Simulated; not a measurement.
# Ionising uranium step by step, U⁴⁶⁺ to U⁶⁸⁺

One table from this session's results is given with a row withheld; the runs are named, their logs left out.

Program: a radial shooting solver on a logarithmic mesh, Libxc functionals. Level of theory: scalar-relativistic Kohn-Sham, LDA (Slater exchange, VWN5 correlation), spin-polarised, spherical densities, finite nucleus; open shells are filled with parallel spins first. These are calculated values, not measurements, unless marked.

## The atom as given

```
element             : uranium (Z = 92)
charges             : 46 to 68
first configuration : [Kr] 4d10
last configuration  : [Ar] 3d6
```

The outer shells:

U⁴⁶⁺
```
[Kr] core
4d [↑↓][↑↓][↑↓][↑↓][↑↓]
```

U⁶⁸⁺
```
[Ar] core
3d [↑↓][↑ ][↑ ][↑ ][↑ ]
```

Set-up of the first run:

Input:

```text
Z 92
configuration [Kr] 4d10
relativity scalar-relativistic
functional lda,vwn5
spin polarised
nucleus finite rms 5.8571 fm
c 137.035999084
```

Steps of the session up to this table: U⁴⁶⁺, [Kr] 4d10.

One of the session's tables, all rows but one given; the rest of the session is left out.

It belongs to the step «U⁴⁶⁺, [Kr] 4d10». Radial moments (bohr):

| level | <r> | outermost maximum (interpolated) | 90 % within | nodes |
| --- | --- | --- | --- | --- |
| 2s | 0.05737 | 0.0484 | 0.0896 | 1 |
| 2p | 0.05342 | 0.0413 | 0.0874 | 0 |
| 3s | ? | ? | ? | ? |
| 3p | 0.1509 | 0.139 | 0.225 | 1 |
| 3d | 0.1370 | 0.114 | 0.211 | 0 |
| 4s | 0.3017 | 0.294 | 0.428 | 3 |
| 4p | 0.3180 | 0.310 | 0.455 | 2 |
| 4d | 0.3184 | 0.307 | 0.464 | 1 |

**Question.** Estimate the row for 3s.

The run gave: <r>: 0.1471; outermost maximum (interpolated): 0.137; 90 % within: 0.216; nodes: 2. In the column «<r>» it lies between 3d (0.1370) and 3p (0.1509).

To keep in mind: Open shells are spherical and high-spin; term and fine-structure splittings are not resolved.

Time and hardware: 23 timed runs behind this needed 0.13 to 0.2 s of wall time each (median 0.17 s), on one thread (processor not recorded).
